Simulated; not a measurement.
# Be4B2Se: a trial structure relaxed, part 2 of 2

Where does this trial cell of Be4B2Se go when cell and atoms are let free?

DFT PBE, scalar-relativistic, plane waves, PAW. Earlier steps stand in the parts before.

**4. Relaxation on the finer mesh**

The end of the coarse run is made exact in the group found at a tolerance of 0.06 Å and reduced to its primitive cell.

The input, input.yaml:

```yaml
crystal:
  lattice:
    - [4.1785445002, 0.0, 0.0]
    - [-2.0892722501, 3.618725688, 0.0]
    - [0.0, 0.0, 7.0084427777]
  atoms:
    - { symbol: Be, position: [0.5, 0.0, 0.0] }
    - { symbol: Be, position: [0.0, 0.5, 0.0] }
    - { symbol: Be, position: [0.5, 0.5, 0.0] }
    - { symbol: Be, position: [0.0, 0.0, 0.0] }
    - { symbol: B, position: [0.0, 0.0, 0.7630974972] }
    - { symbol: B, position: [0.0, 0.0, 0.2369025028] }
    - { symbol: Se, position: [0.0, 0.0, 0.5] }
basis:
  ecutwfc: 420
kpoints:
  mp_grid: { grid: [12, 12, 6] }
hamiltonian:
  xc: pbe
scf:
  occupations: { method: gaussian, width: 0.1 }
output:
  forces: true
  stress: true
  eigenvalues: true
  write_density: true
  write_potential: true
  elf: true
  volumetric_format: npy
relax:
  adjacent_minimum: "off"
  f_tol: 0.01
  max_steps: 80
  cell: { stress_tol: 0.05 }
```

On the command line:

```sh
$ dft run input.yaml --threads 1 --pin off --max-ram 2048MiB --backend cpu --events-out ev --progress --plain --runs-dir out
```

The program printed, shortened:

```text
Warning: RAYON_NUM_THREADS=1 ignored (pool sized by the plan → 1); use --threads N
[...]
Pseudopotentials: kind: paw
Pseudopotential: Be, paw, valence charge 2, recommended cutoff 420 eV (normal), Be.paw
Pseudopotential: B, paw, valence charge 3, recommended cutoff 420 eV (normal), B.paw
Pseudopotential: Se, paw, valence charge 16, recommended cutoff 420 eV (normal), Se.paw
Functional definition: PBE
[...]
Crystal: 7 atoms, lattice volume = 105.975 Å³
Basis set: ecut = 420 eV, 2045 PW (Γ), exchange–correlation on 60×60×96 points (8 copies of the dense FFT grid, shifted against one another)
Bands: 22, of which v1, the nominal top of the filled ones, is band 15 counted from 1 (14 counted from 0)
Symmetry: 24 space group operations
Space group: P6/mmm (ITA 191), of the structure as read, at distance tolerance 4.7e-5 Å
k-points: 76 of 864
[...]
[... band rows left out ...]
[...]
--- Relaxed structure (3 steps of the walk, 3 accepted, 1 SCFs on fresh bases) ---
  F+E_penalty+E_count = -6145.47665657 eV   max|allowed force component| = 2.698e-3 eV/Å   (the final SCF, on the basis selected at the relaxed cell)
  cell:  # Å, volume = 105.6230 Å³
    - [4.173650478777545, 9.069781744038746e-34, 1.6636255569487625e-19]
    - [-2.0868252393887725, 3.6144873411384397, -8.318127784743773e-20]
    - [2.79030761042845e-19, 7.60612294022836e-34, 7.001571536558437]
  atoms:
    - { symbol: Be, position: [0.5, -6.335240737448512e-36, -1.504632769052528e-36] }
    - { symbol: Be, position: [5.551115123125783e-17, 0.5000000000000001, 7.52316384526264e-37] }
    - { symbol: Be, position: [0.5, 0.5000000000000001, 0.0] }
    - { symbol: Be, position: [-5.6071585379381037e-36, -4.321254156689168e-36, 0.0] }
    - { symbol: B, position: [3.489787691466545e-21, 1.805781823639367e-35, 0.762985051325335] }
    - { symbol: B, position: [-3.4897876914665375e-21, 9.187614973178329e-36, 0.23701494867466497] }
    - { symbol: Se, position: [0.0, -5.001245324816504e-36, 0.5] }
```

It took 39 s on 1 thread of Intel Xeon Platinum 8259CL at 2.50GHz (Skylake/Cascade Lake), shared host; peak memory 0.55 GiB.

Step by step:

```csv
step,energy from step 1 (eV/cell),largest force component (eV/Å),pressure (GPa),volume (Å³)
1,0.0000,0.0425,-0.21,105.97
2,-0.0002,0.0149,-0.11,105.81
3,-0.0004,0.0026,0.00,105.62
4,-0.0003,0.0027,0.00,105.62
```

Step 1 is the start. Step 4 repeats the geometry before it on a plane-wave basis chosen anew for that cell, so its energy need not be comparable with the rows above.

|  | before | after | change |
| --- | --- | --- | --- |
| a (Å) | 4.179 | 4.174 | -0.1 % |
| b (Å) | 4.179 | 4.174 | -0.1 % |
| c (Å) | 7.008 | 7.002 | -0.1 % |
| volume (Å³/atom) | 15.14 | 15.09 | -0.3 % |
| shortest distance (Å) | 1.660 | 1.659 | -0.1 % |
| space group (0.01 Å) | P6/mmm | P6/mmm | same |

Forces and stress were held to the start's 24 operations: a distortion of lower symmetry was not tested.

Density in a lattice plane of the grid's cell (edges 4.17 and 7.00 Å, at 0.000 of the third edge), which holds Be and B and Se.

Ten even steps from ' ' (0.02 e/Å³) to '@' (45.34 e/Å³):
```
                            
                            
                            
                            
                            
                            
                            
                            
--..                      ..
@@==                      ==
--..                      ..
                            
                            
                            
                            
                            
                            
                            
                            
                            
```
Columns run along the first of these edges and rows up along the second, over one cell in 14 and 20 even steps from the bottom left corner. Atoms in the plane (fractional): Be at (0.50, 0.00), Be at (1.00, 0.00), B at (0.00, 0.76), B at (1.00, 0.24), Se at (1.00, 0.50).

ELF in the same plane.

Values, 12 rows by 8 columns:
```
0.53 0.62 0.63 0.32 0.04 0.32 0.63 0.62
0.67 0.82 0.70 0.34 0.16 0.34 0.70 0.82
0.01 0.34 0.54 0.18 0.05 0.18 0.54 0.34
0.80 0.75 0.49 0.12 0.02 0.12 0.49 0.75
0.64 0.75 0.72 0.31 0.02 0.31 0.72 0.75
0.07 0.59 0.80 0.46 0.03 0.46 0.80 0.59
0.64 0.75 0.72 0.31 0.02 0.31 0.72 0.75
0.80 0.75 0.49 0.12 0.02 0.12 0.49 0.75
0.01 0.34 0.54 0.18 0.05 0.18 0.54 0.34
0.67 0.82 0.70 0.34 0.16 0.34 0.70 0.82
0.53 0.62 0.63 0.32 0.04 0.32 0.63 0.62
0.00 0.13 0.59 0.15 0.00 0.15 0.59 0.13
```
Columns run along the first of these edges and rows up along the second, over one cell in 8 and 12 even steps from the bottom left corner. Atoms in the plane (fractional): Be at (0.50, 0.00), Be at (1.00, 0.00), B at (0.00, 0.76), B at (1.00, 0.24), Se at (1.00, 0.50).

Both are smooth fields of the valence electrons: close to the nuclei they are not physical.

Maxima of ELF outside the ion cores: 0.93 between the atoms, 1.2 Å from Be; 0.85 beside B, off the lines to its neighbours, 0.8 Å from B; 0.82 on the B–Se line, 0.9 Å from B.

**5. A further run, with the input changed**

The input, input.yaml:

```yaml
crystal:
  lattice:
    - [4.1736504788, 0.0, 0.0]
    - [-2.0868252394, 3.6144873411, 0.0]
    - [0.0, 0.0, 7.0015715366]
  atoms:
    - { symbol: Be, position: [0.5, 0.0, 0.0] }
    - { symbol: Be, position: [0.0, 0.5, 0.0] }
    - { symbol: Be, position: [0.5, 0.5, 0.0] }
    - { symbol: Be, position: [0.0, 0.0, 0.0] }
    - { symbol: B, position: [0.0, 0.0, 0.7629850513] }
    - { symbol: B, position: [0.0, 0.0, 0.2370149487] }
    - { symbol: Se, position: [0.0, 0.0, 0.5] }
basis:
  ecutwfc: 420
kpoints:
  mp_grid: { grid: [12, 12, 6] }
hamiltonian:
  xc: pbe
scf:
  occupations: { method: gaussian, width: 1.0 }
  max_iter: 60
output:
  forces: true
  eigenvalues: true
  stress: true
```

On the command line:

```sh
$ dft run input.yaml --threads 1 --pin off --max-ram 2048MiB --backend cpu --events-out ev --progress --plain --runs-dir out
```

The program printed, shortened:

```text
Warning: RAYON_NUM_THREADS=1 ignored (pool sized by the plan → 1); use --threads N
band count auto-derived: 24 (N_el = 30.0; filled up to band 15; 22 by the electrons, moments and atoms)
[...]
[... 5 set-up lines as earlier in the session ...]
[...]
Crystal: 7 atoms, lattice volume = 105.623 Å³
Basis set: ecut = 420 eV, 2045 PW (Γ), exchange–correlation on 60×60×96 points (8 copies of the dense FFT grid, shifted against one another)
Bands: 24, of which v1, the nominal top of the filled ones, is band 15 counted from 1 (14 counted from 0)
[... 1 set-up line as earlier in the session ...]
[...]
SCF converged after 6 iterations
Free energy (F): -6145.918661 eV
[...]
E sigma→0 (E₀):  -6145.466280 eV
Entropy (-TS):   -0.904762 eV (-129.252 meV/atom)
Fermi energy:    4.220403 eV
[...]
--- Forces (eV/Å), atoms counted from 1 ---
  atom   1  Be     0.00000000    -0.00000000     0.00000000
  atom   2  Be     0.00000000    -0.00000000     0.00000000
  atom   3  Be     0.00000000     0.00000000     0.00000000
  atom   4  Be    -0.00000000     0.00000000     0.00000000
  atom   5  B      0.00000000    -0.00000000     0.01030023
  atom   6  B      0.00000000     0.00000000    -0.01030023
  atom   7  Se     0.00000000     0.00000000     0.00000000
[...]
--- Stress (GPa, compression-positive) ---
        0.820624       0.000000       0.000000
        0.000000       0.820624       0.000000
        0.000000       0.000000       2.233887
  P = ⅓ Tr σ = 1.2917 GPa (12.917 kbar)
--- Band table (eV; the first three rows and the last of 76) ---
[... band rows left out ...]
[...]
```

It took 9.2 s on 1 thread of Intel Xeon Platinum 8259CL at 2.50GHz (Skylake/Cascade Lake), shared host; peak memory 0.52 GiB.

**6. A look at that input**

The run converged and reported no error. Convergence says nothing about whether the input makes sense.

In the input, scf.occupations.width is 1.0. A smearing of this width stands for electrons at many thousands of kelvin; it empties bonding states and fills antibonding ones.

To undo it: set scf.occupations.width to 0.1.

```tsv
run	ending	energy change	pressure (GPa)	gap (eV)	force (eV/Å)	cycles	time
step 4	converged	0	0.0	0.00	0.00	-	39 s
altered	converged	+1.0 meV/atom (σ→0)	1.3	0.00	0.01	6	9.2 s
```

Changing the smearing moves the energy by +1.0 meV/atom (σ→0 values), and the pressure goes from 0.0 to 1.3 GPa.

**7. Outcome**

The summary covers parts 1 to 2. Changes of volume or cell count from the first structure of part 1.

```
                              quantity                                                                       value
symmetry at the end (tolerance 0.05 Å)                                                space group P6/mmm (No. 191)
                     conventional cell  a = 4.174 Å, b = 4.174 Å, c = 7.002 Å, α = 90.00°, β = 90.00°, γ = 120.00°
                                volume                                                               15.09 Å³/atom
              energy over the elements                                                               +0.93 eV/atom
                       gap on the mesh                                                                none (metal)
```

**Reading.** The space group P6/mmm (No. 191) is kept, and the volume per atom grows by 20.0 % from the first guess. The formation energy is positive, so the separate elements lie lower. No finished test with a distortion of lower symmetry is shown, so the end may be a saddle point. The final runs have no spin polarisation, so no magnetic state was tried and one may lie lower.
